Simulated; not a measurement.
# Li2CdOsC6N6: one candidate of a structure search

Where does this trial cell of Li2CdOsC6N6 go when cell and atoms are let free?

Computed with an electronic-structure code (DFT PBE, scalar-relativistic, plane waves, PAW, unless a step's input says otherwise).

## 1. Starting point

Symmetry: Fm-3m, No. 225, cubic system. Conventional cell: a = 10.312 Å, b = 10.312 Å, c = 10.312 Å, α = 90.00°, β = 90.00°, γ = 90.00°. Li (site symmetry -43m) has 12 C at 3.69 Å and 12 N at 3.69 Å as nearest neighbours. Cd (site symmetry m-3m) has 6 C at 2.00 Å as nearest neighbours. Os (site symmetry m-3m) has 6 N at 1.98 Å as nearest neighbours. C (site symmetry 4mm) has 1 N at 1.17 Å as nearest neighbours. N (site symmetry 4mm) has 1 C at 1.17 Å as nearest neighbours.

Coordinates:

```cif
data_structure
_symmetry_space_group_name_H-M 'Fm-3m'
_symmetry_Int_Tables_number 225
_cell_length_a 10.3120
_cell_length_b 10.3120
_cell_length_c 10.3120
_cell_angle_alpha 90.000
_cell_angle_beta 90.000
_cell_angle_gamma 90.000
_cell_volume 1096.55
loop_
_atom_site_label
_atom_site_type_symbol
_atom_site_symmetry_multiplicity
_atom_site_Wyckoff_symbol
_atom_site_fract_x
_atom_site_fract_y
_atom_site_fract_z
_atom_site_occupancy
Li1 Li 8 c 0.25000 0.75000 0.75000 1
Cd1 Cd 4 a 0.00000 0.00000 0.00000 1
Os1 Os 4 b 0.50000 0.00000 0.00000 1
C1 C 24 e 0.19405 0.00000 0.00000 1
N1 N 24 e 0.30751 0.00000 0.00000 1
```

A structure generator made this guess: cyanide-bridged rock-salt net of two metals, 2 guest cations a cell (Fm-3m, No. 225). Lengths come from tabulated atomic sizes and are only a guess.

## 2. The guess as it stands, on a coarse mesh

The input, input.yaml:

```yaml
crystal:
  lattice:
    - [0.0, 5.156, 5.156]
    - [5.156, 0.0, 5.156]
    - [5.156, 5.156, 0.0]
  atoms:
    - { symbol: Li, position: [0.25, 0.25, 0.25] }
    - { symbol: Li, position: [0.75, 0.75, 0.75] }
    - { symbol: Cd, position: [0.0, 0.0, 0.0] }
    - { symbol: Os, position: [0.5, 0.5, 0.5], spin: 1.0 }
    - { symbol: C, position: [0.80595423, 0.19404577, 0.19404577] }
    - { symbol: C, position: [0.19404577, 0.80595423, 0.19404577] }
    - { symbol: C, position: [0.19404577, 0.19404577, 0.80595423] }
    - { symbol: C, position: [0.19404577, 0.80595423, 0.80595423] }
    - { symbol: C, position: [0.80595423, 0.19404577, 0.80595423] }
    - { symbol: C, position: [0.80595423, 0.80595423, 0.19404577] }
    - { symbol: "N", position: [0.69249418, 0.30750582, 0.30750582] }
    - { symbol: "N", position: [0.30750582, 0.69249418, 0.30750582] }
    - { symbol: "N", position: [0.30750582, 0.30750582, 0.69249418] }
    - { symbol: "N", position: [0.30750582, 0.69249418, 0.69249418] }
    - { symbol: "N", position: [0.69249418, 0.30750582, 0.69249418] }
    - { symbol: "N", position: [0.69249418, 0.69249418, 0.30750582] }
basis:
  ecutwfc: 420
kpoints:
  mp_grid: { grid: [4, 4, 4] }
hamiltonian:
  xc: pbe
scf:
  occupations: { method: gaussian, width: 0.1 }
  lower_state_search: "off"
output:
  forces: true
  stress: true
  eigenvalues: true
  populations: true
magnetization:
  spin_polarized: true
```

On the command line:

```
$ dft run input.yaml --threads 1 --pin off --max-ram 2560MiB --backend cpu --events-out ev --progress --plain --runs-dir out
```

Standard output (excerpt; [...] marks lines left out):

```text
Warning: RAYON_NUM_THREADS=1 ignored (pool sized by the plan → 1); use --threads N
[...]
Pseudopotentials: kind: paw
Pseudopotential: Li, paw, valence charge 3, recommended cutoff 420 eV (normal), Li.paw
Pseudopotential: Cd, paw, valence charge 20, recommended cutoff 420 eV (normal), Cd.paw
Pseudopotential: Os, paw, valence charge 16, recommended cutoff 420 eV (normal), Os.paw
Pseudopotential: C, paw, valence charge 4, recommended cutoff 420 eV (normal), C.paw
Pseudopotential: N, paw, valence charge 5, recommended cutoff 420 eV (normal), N.paw
Functional definition: PBE
[...]
Crystal: 16 atoms, lattice volume = 274.138 Å³
Basis set: ecut = 420 eV, 5329 PW (Γ), exchange–correlation on 100×100×100 points (8 copies of the dense FFT grid, shifted against one another)
[...]
WARN: the starting moments were not kept: the SCF closed with an absolute magnetisation of 1.8e-5 μB, where they sum to 1 μB in size (1 site). That is at most 0.1 of that sum. Measured as dr2_m measures the in/out step, that magnetisation stands 2.1e-11 eV from none, at or under the [...]
  atom   8  C     -4.68177943     0.00000000     0.00000000
[...]
--- Stress (GPa, compression-positive) ---
       16.228346       0.000000       0.000000
        0.000000      16.228346      -0.000000
       -0.000000       0.000000      16.228346
  P = ⅓ Tr σ = 16.2283 GPa (162.283 kbar)
--- Band table (eV; the first three rows and the last of 16) ---
[...]
--- Löwdin populations: 16 sites ---
  site symbol       q [e]    m [muB]
     0     Li      2.1090    -0.0000
     1     Li      2.1090    -0.0000
     2     Cd     18.3003    -0.0000
     3     Os     15.0942    -0.0000
     4      C      4.3578     0.0000
     5      C      4.3578     0.0000
     6      C      4.3578     0.0000
     7      C      4.3578     0.0000
     8      C      4.3578     0.0000
     9      C      4.3578     0.0000
    10      N      5.2499    -0.0000
    11      N      5.2499    -0.0000
    12      N      5.2499    -0.0000
    13      N      5.2499    -0.0000
    14      N      5.2499    -0.0000
    15      N      5.2499    -0.0000
  spilling = 0.007720 (of n_electrons = 96.000000)
```

Run time: 19 s. Hardware: 1 thread of Intel Xeon Platinum 8488C (Sapphire Rapids), shared host; peak memory 0.79 GiB.

Site by site:

```tsv
atom	Löwdin electrons
Li1	2.11
Li2	2.11
Cd3	18.30
Os4	15.09
C5	4.36
C6	4.36
C7	4.36
C8	4.36
C9	4.36
C10	4.36
N11	5.25
N12	5.25
N13	5.25
N14	5.25
N15	5.25
N16	5.25
```

The Löwdin counts miss 0.74 of the 96 electrons, which the atomic orbitals do not span, so they are no charges.

The probe gives pressure 16.2 GPa, largest force 4.68 eV/Å, gap on this mesh 0.72 eV. A cheap, loose relaxation comes first.

(Continued in part 2 of 3.)
